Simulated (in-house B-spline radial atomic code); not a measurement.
**Er¹⁰⁺: binding energies from hole states**

How much more does a second hole in Er¹⁰⁺ cost because of the first?

Program: in-house B-spline radial atomic code version 1. Level of theory: Dirac-Hartree-Fock, average of configuration, Fermi nucleus, basis-set limit. These are calculated values, not measurements, unless marked.

### Step 1. The atom as given

- element: erbium (Z = 68)
- charge: +10
- electrons: 58
- configuration: [Kr] 4d10 4f10 5s2
- Hamiltonian: Dirac-Coulomb
- nucleus: Fermi, rms radius 5.252 fm

The outer shells:

[Kr] 4d10 4f10 5s2
```
[Kr] core
4d [↑↓][↑↓][↑↓][↑↓][↑↓]
4f [↑↓][↑↓][↑↓][↑ ][↑ ][↑ ][↑ ]
5s [↑↓]
```

The boxes draw the filling by Hund's rule, which heavy ions in jj coupling don't follow; these runs average over all states of the configuration.

Settings of the run:

```ini
Z = 68
electrons = 58.0
configuration = [Kr] 4d10 4f10 5s2
hamiltonian = dirac
method = hf
spin_polarised = False
nucleus = fermi
rms_radius = 5.2516
mass_number = 166
atomic_mass = 165.930301067
speed_of_light = 137.035999084
```

From the earlier run of the reference: total energy -13063.183392 hartree. Levels, eight at most:

```csv
orbital,occupation,energy (eV),<r> (bohr)
4s1/2,2,-645.32,0.5072
4p1/2,2,-557.43,0.5173
4p3/2,4,-512.54,0.5460
4d3/2,4,-367.91,0.5706
4d5/2,6,-359.57,0.5811
5s1/2,2,-208.04,1.133
4f5/2,4.28571,-185.09,0.6642
4f7/2,5.71429,-183.81,0.6707
```

Single holes known from earlier runs (ΔSCF): 2p1/2 9480.39 eV, 2p3/2 8563.57 eV, 3s 2413.51 eV, 3p1/2 2197.75 eV, 3d5/2 1596.40 eV, 4s 639.00 eV, 4p1/2 551.27 eV, 4d3/2 362.86 eV.

### Step 2. The 4s and 4d3/2 holes

In configurations, a minus sign after the shell means j = l − 1/2 and a plus sign j = l + 1/2; the count of electrons follows.

Changes to the settings of step 1:

```diff
@@ -1,4 +1,4 @@
 Z = 68
-electrons = 58.0
-configuration = [Kr] 4d10 4f10 5s2
+electrons = 56.0
+configuration = 1s2 2s2 2p6 3s2 3p6 3d10 4s1 4p6 4d-3 4d+6 4f10 5s2
 hamiltonian = dirac
```

From the run's result record (rounded, not every field):

```text
status: converged
iterations: 10
energy [hartree]: {"total": -13025.1714659, "kinetic": 14371.890465, "nuclear": -31728.1436489, "coulomb": 4590.41475758, "exact_exchange": -259.333039632}
breit [hartree]: {"gaunt": 14.23679, "retardation": -1.501395, "frequency_dependence": -0.2157505}
qed [hartree]: {"self_energy": 10.14136, "uehling": -1.738628, "wichmann_kroll": 0.06056298}
recoil [hartree]: 0.02729556
total_with_corrections [hartree]: -13004.1612257
orbitals [hartree, bohr; first row names the columns]:
  - ["name", "occ", "eps", "<r>"]
  - ["1s1/2", 2.0, -2134.9827, 0.020367]
  - ["2s1/2", 2.0, -371.0995, 0.08581]
  - ["2p1/2", 2.0, -353.12979, 0.071531]
  - ["2p3/2", 4.0, -319.36044, 0.078765]
  - ["3s1/2", 2.0, -92.197807, 0.22425]
  - ["3p1/2", 2.0, -84.351687, 0.21412]
  - ["3p3/2", 4.0, -77.123725, 0.22756]
  - ["3d3/2", 4.0, -63.844308, 0.20113]
  - ["3d5/2", 6.0, -62.32221, 0.20502]
  - ["4s1/2", 1.0, -26.242684, 0.50589]
  - ["4p1/2", 2.0, -22.702837, 0.51278]
  - ["4p3/2", 4.0, -21.13968, 0.54064]
  - ["4d3/2", 3.0, -15.907885, 0.55977]
  - ["4d5/2", 6.0, -15.606952, 0.56961]
  - ["4f5/2", 4.2857, -9.0836757, 0.62203]
  - ["4f7/2", 5.7143, -9.1138766, 0.6253]
  - ["5s1/2", 2.0, -9.3689176, 1.082]
sum_r [bohr^k]: {"-1": 466.6077, "1": 21.68594, "2": 13.79007}
energy_minus_base [hartree]: 38.0119259
energy_minus_base_with_corrections [hartree]: 37.9496997
```

Run time: 1.4 s. Hardware: 1 thread, shared host.

energy_minus_base is the energy less that of the reference run.

### Step 3. The 3d5/2 and 3d5/2 holes

Changes to the settings of step 2:

```diff
@@ -2,3 +2,3 @@
 electrons = 56.0
-configuration = 1s2 2s2 2p6 3s2 3p6 3d10 4s1 4p6 4d-3 4d+6 4f10 5s2
+configuration = 1s2 2s2 2p6 3s2 3p6 3d-4 3d+4 4s2 4p6 4d10 4f10 5s2
 hamiltonian = dirac
```

Result record:

```text
status: converged
iterations: 10
energy [hartree]: {"total": -12943.180307, "kinetic": 14300.0838523, "nuclear": -31487.9273988, "coulomb": 4499.01991679, "exact_exchange": -254.356677289}
breit [hartree]: {"gaunt": 14.15687, "retardation": -1.48733, "frequency_dependence": -0.2151098}
qed [hartree]: {"self_energy": 10.17908, "uehling": -1.745228, "wichmann_kroll": 0.06078882}
recoil [hartree]: 0.0275064
total_with_corrections [hartree]: -12922.2037283
orbitals [hartree, bohr; first row names the columns]:
  - ["name", "occ", "eps", "<r>"]
  - ["1s1/2", 2.0, -2138.8396, 0.020368]
  - ["2s1/2", 2.0, -374.973, 0.085724]
  - ["2p1/2", 2.0, -357.16913, 0.071492]
  - ["2p3/2", 4.0, -323.11843, 0.078648]
  - ["3s1/2", 2.0, -94.344577, 0.22229]
  - ["3p1/2", 2.0, -86.734286, 0.21211]
  - ["3p3/2", 4.0, -79.014613, 0.22546]
  - ["3d3/2", 4.0, -66.55656, 0.19798]
  - ["3d5/2", 4.0, -64.863377, 0.20355]
  - ["4s1/2", 2.0, -26.648915, 0.49675]
  - ["4p1/2", 2.0, -23.418093, 0.50428]
  - ["4p3/2", 4.0, -21.645202, 0.53195]
  - ["4d3/2", 4.0, -16.332736, 0.54715]
  - ["4d5/2", 6.0, -15.941486, 0.557]
  - ["4f5/2", 4.2857, -9.4264399, 0.59513]
  - ["4f7/2", 5.7143, -9.3077854, 0.6047]
  - ["5s1/2", 2.0, -9.4514768, 1.0751]
sum_r [bohr^k]: {"-1": 463.0752, "1": 21.86316, "2": 13.71578}
energy_minus_base [hartree]: 120.003085
energy_minus_base_with_corrections [hartree]: 119.907197
```

It took 1.4 s on 1 thread, shared host.

### Step 4. The 2p1/2 and 3s holes

Changes to the settings of step 3:

```diff
@@ -2,3 +2,3 @@
 electrons = 56.0
-configuration = 1s2 2s2 2p6 3s2 3p6 3d-4 3d+4 4s2 4p6 4d10 4f10 5s2
+configuration = 1s2 2s2 2p-1 2p+4 3s1 3p6 3d10 4s2 4p6 4d10 4f10 5s2
 hamiltonian = dirac
```

Result record:

```text
status: converged
iterations: 10
energy [hartree]: {"total": -12622.8598406, "kinetic": 13872.6519984, "nuclear": -30679.5686249, "coulomb": 4425.39919898, "exact_exchange": -241.342413086}
breit [hartree]: {"gaunt": 12.87016, "retardation": -1.354788, "frequency_dependence": -0.2176184}
qed [hartree]: {"self_energy": 10.05013, "uehling": -1.720379, "wichmann_kroll": 0.05989855}
recoil [hartree]: 0.02764518
total_with_corrections [hartree]: -12603.144786
orbitals [hartree, bohr; first row names the columns]:
  - ["name", "occ", "eps", "<r>"]
  - ["1s1/2", 2.0, -2148.6322, 0.020351]
  - ["2s1/2", 2.0, -378.30657, 0.085439]
  - ["2p1/2", 1.0, -362.75715, 0.071401]
  - ["2p3/2", 4.0, -327.8345, 0.078171]
  - ["3s1/2", 1.0, -95.225073, 0.22204]
  - ["3p1/2", 2.0, -87.00816, 0.21077]
  - ["3p3/2", 4.0, -79.725402, 0.22392]
  - ["3d3/2", 4.0, -66.999759, 0.19659]
  - ["3d5/2", 6.0, -65.504545, 0.20032]
  - ["4s1/2", 2.0, -26.699372, 0.49496]
  - ["4p1/2", 2.0, -23.49196, 0.50269]
  - ["4p3/2", 4.0, -21.768796, 0.52941]
  - ["4d3/2", 4.0, -16.382453, 0.54536]
  - ["4d5/2", 6.0, -16.071598, 0.55423]
  - ["4f5/2", 4.2857, -9.3671925, 0.59778]
  - ["4f7/2", 5.7143, -9.3043203, 0.60326]
  - ["5s1/2", 2.0, -9.4655807, 1.0734]
sum_r [bohr^k]: {"-1": 451.1874, "1": 21.89891, "2": 13.67842}
energy_minus_base [hartree]: 440.323551
energy_minus_base_with_corrections [hartree]: 438.966139
```

Wall time 1.4 s (1 thread, shared host).

### Step 5. The 4p1/2 and 4p1/2 holes

Changes to the settings of step 4:

```diff
@@ -2,3 +2,3 @@
 electrons = 56.0
-configuration = 1s2 2s2 2p-1 2p+4 3s1 3p6 3d10 4s2 4p6 4d10 4f10 5s2
+configuration = 1s2 2s2 2p6 3s2 3p6 3d10 4s2 4p+4 4d10 4f10 5s2
 hamiltonian = dirac
```

Result record:

```text
status: converged
iterations: 10
energy [hartree]: {"total": -13021.3512816, "kinetic": 14364.5958544, "nuclear": -31714.0126753, "coulomb": 4588.67932169, "exact_exchange": -260.613782366}
breit [hartree]: {"gaunt": 14.1817, "retardation": -1.494103, "frequency_dependence": -0.2160956}
qed [hartree]: {"self_energy": 10.16937, "uehling": -1.743037, "wichmann_kroll": 0.06070778}
recoil [hartree]: 0.02739686
total_with_corrections [hartree]: -13000.3653396
orbitals [hartree, bohr; first row names the columns]:
  - ["name", "occ", "eps", "<r>"]
  - ["1s1/2", 2.0, -2135.279, 0.020366]
  - ["2s1/2", 2.0, -371.23154, 0.085792]
  - ["2p1/2", 2.0, -353.20369, 0.071545]
  - ["2p3/2", 4.0, -319.48306, 0.078754]
  - ["3s1/2", 2.0, -92.303217, 0.22397]
  - ["3p1/2", 2.0, -84.309416, 0.21449]
  - ["3p3/2", 4.0, -77.202255, 0.22753]
  - ["3d3/2", 4.0, -63.916597, 0.2008]
  - ["3d5/2", 6.0, -62.389145, 0.20501]
  - ["4s1/2", 2.0, -25.9671, 0.50353]
  - ["4p3/2", 4.0, -21.252254, 0.53981]
  - ["4d3/2", 4.0, -15.710182, 0.56162]
  - ["4d5/2", 6.0, -15.661239, 0.5687]
  - ["4f5/2", 4.2857, -9.116842, 0.62105]
  - ["4f7/2", 5.7143, -9.1512829, 0.62322]
  - ["5s1/2", 2.0, -9.3864878, 1.0824]
sum_r [bohr^k]: {"-1": 466.4, "1": 21.70331, "2": 13.80578}
energy_minus_base [hartree]: 41.8321102
energy_minus_base_with_corrections [hartree]: 41.7455858
```

It took 1.3 s on 1 thread, shared host.

### Step 6. The 3p1/2 and 4d3/2 holes

Changes to the settings of step 5:

```diff
@@ -2,3 +2,3 @@
 electrons = 56.0
-configuration = 1s2 2s2 2p6 3s2 3p6 3d10 4s2 4p+4 4d10 4f10 5s2
+configuration = 1s2 2s2 2p6 3s2 3p-1 3p+4 3d10 4s2 4p6 4d-3 4d+6 4f10 5s2
 hamiltonian = dirac
```

Result record:

```text
status: converged
iterations: 10
energy [hartree]: {"total": -12967.7258758, "kinetic": 14300.7920229, "nuclear": -31559.3235335, "coulomb": 4546.53411401, "exact_exchange": -255.728479138}
breit [hartree]: {"gaunt": 14.03485, "retardation": -1.479299, "frequency_dependence": -0.2172557}
qed [hartree]: {"self_energy": 10.17086, "uehling": -1.74299, "wichmann_kroll": 0.06070089}
recoil [hartree]: 0.0273908
total_with_corrections [hartree]: -12946.8716148
orbitals [hartree, bohr; first row names the columns]:
  - ["name", "occ", "eps", "<r>"]
  - ["1s1/2", 2.0, -2137.4468, 0.020365]
  - ["2s1/2", 2.0, -372.92333, 0.08574]
  - ["2p1/2", 2.0, -354.83592, 0.071561]
  - ["2p3/2", 4.0, -321.24479, 0.078699]
  - ["3s1/2", 2.0, -92.955208, 0.22332]
  - ["3p1/2", 1.0, -85.563252, 0.21414]
  - ["3p3/2", 4.0, -78.060275, 0.22655]
  - ["3d3/2", 4.0, -64.715965, 0.19986]
  - ["3d5/2", 6.0, -63.456139, 0.20374]
  - ["4s1/2", 2.0, -26.358311, 0.50031]
  - ["4p1/2", 2.0, -22.965256, 0.50876]
  - ["4p3/2", 4.0, -21.434913, 0.5361]
  - ["4d3/2", 3.0, -16.08488, 0.5542]
  - ["4d5/2", 6.0, -15.787354, 0.56365]
  - ["4f5/2", 4.2857, -9.1747208, 0.61208]
  - ["4f7/2", 5.7143, -9.2230935, 0.61386]
  - ["5s1/2", 2.0, -9.412133, 1.0796]
sum_r [bohr^k]: {"-1": 464.1251, "1": 21.75616, "2": 13.73469}
energy_minus_base [hartree]: 95.457516
energy_minus_base_with_corrections [hartree]: 95.2393106
```

Wall time 1.4 s (1 thread, shared host).

### Step 7. The 2p3/2 and 3s holes

Changes to the settings of step 6:

```diff
@@ -2,3 +2,3 @@
 electrons = 56.0
-configuration = 1s2 2s2 2p6 3s2 3p-1 3p+4 3d10 4s2 4p6 4d-3 4d+6 4f10 5s2
+configuration = 1s2 2s2 2p-2 2p+3 3s1 3p6 3d10 4s2 4p6 4d10 4f10 5s2
 hamiltonian = dirac
```

Result record:

```text
status: converged
iterations: 10
energy [hartree]: {"total": -12656.6054851, "kinetic": 13985.9169164, "nuclear": -30833.5658941, "coulomb": 4433.41966742, "exact_exchange": -242.376174769}
breit [hartree]: {"gaunt": 13.25637, "retardation": -1.355187, "frequency_dependence": -0.1748056}
qed [hartree]: {"self_energy": 10.00648, "uehling": -1.726226, "wichmann_kroll": 0.06012933}
recoil [hartree]: 0.02741196
total_with_corrections [hartree]: -12636.5113157
orbitals [hartree, bohr; first row names the columns]:
  - ["name", "occ", "eps", "<r>"]
  - ["1s1/2", 2.0, -2146.9123, 0.020356]
  - ["2s1/2", 2.0, -377.89974, 0.085485]
  - ["2p1/2", 2.0, -361.66207, 0.071082]
  - ["2p3/2", 3.0, -327.52087, 0.078645]
  - ["3s1/2", 1.0, -95.170749, 0.22213]
  - ["3p1/2", 2.0, -87.170328, 0.21084]
  - ["3p3/2", 4.0, -79.562944, 0.22389]
  - ["3d3/2", 4.0, -67.141614, 0.19631]
  - ["3d5/2", 6.0, -65.361515, 0.20067]
  - ["4s1/2", 2.0, -26.687246, 0.49513]
  - ["4p1/2", 2.0, -23.523129, 0.50232]
  - ["4p3/2", 4.0, -21.735398, 0.52996]
  - ["4d3/2", 4.0, -16.409328, 0.54471]
  - ["4d5/2", 6.0, -16.045768, 0.55494]
  - ["4f5/2", 4.2857, -9.3718029, 0.59747]
  - ["4f7/2", 5.7143, -9.3078045, 0.60312]
  - ["5s1/2", 2.0, -9.462894, 1.0737]
sum_r [bohr^k]: {"-1": 453.4521, "1": 21.89606, "2": 13.68084}
energy_minus_base [hartree]: 406.577907
energy_minus_base_with_corrections [hartree]: 405.59961
```

It took 1.3 s on 1 thread, shared host.

### Step 8. Binding energies

| two holes | ΔSCF (eV) | less the two single holes (eV) |
| --- | --- | --- |
| 4s and 4d3/2 | 1034.36 | 32.49 |
| 3d5/2 and 3d5/2 | 3265.45 | 72.66 |
| 2p1/2 and 3s | 11981.8 | 87.92 |
| 4p1/2 and 4p1/2 | 1138.31 | 35.76 |
| 3p1/2 and 4d3/2 | 2597.53 | 36.92 |
| 2p3/2 and 3s | 11063.5 | 86.47 |

Two holes cost more than the sum of each, because the second electron leaves a more charged ion. The excess runs from 32.5 eV (4s and 4d3/2) to 87.9 eV (2p1/2 and 3s); it tends to be largest where both holes are compact. Values are for the free ion, measured from the vacuum level.
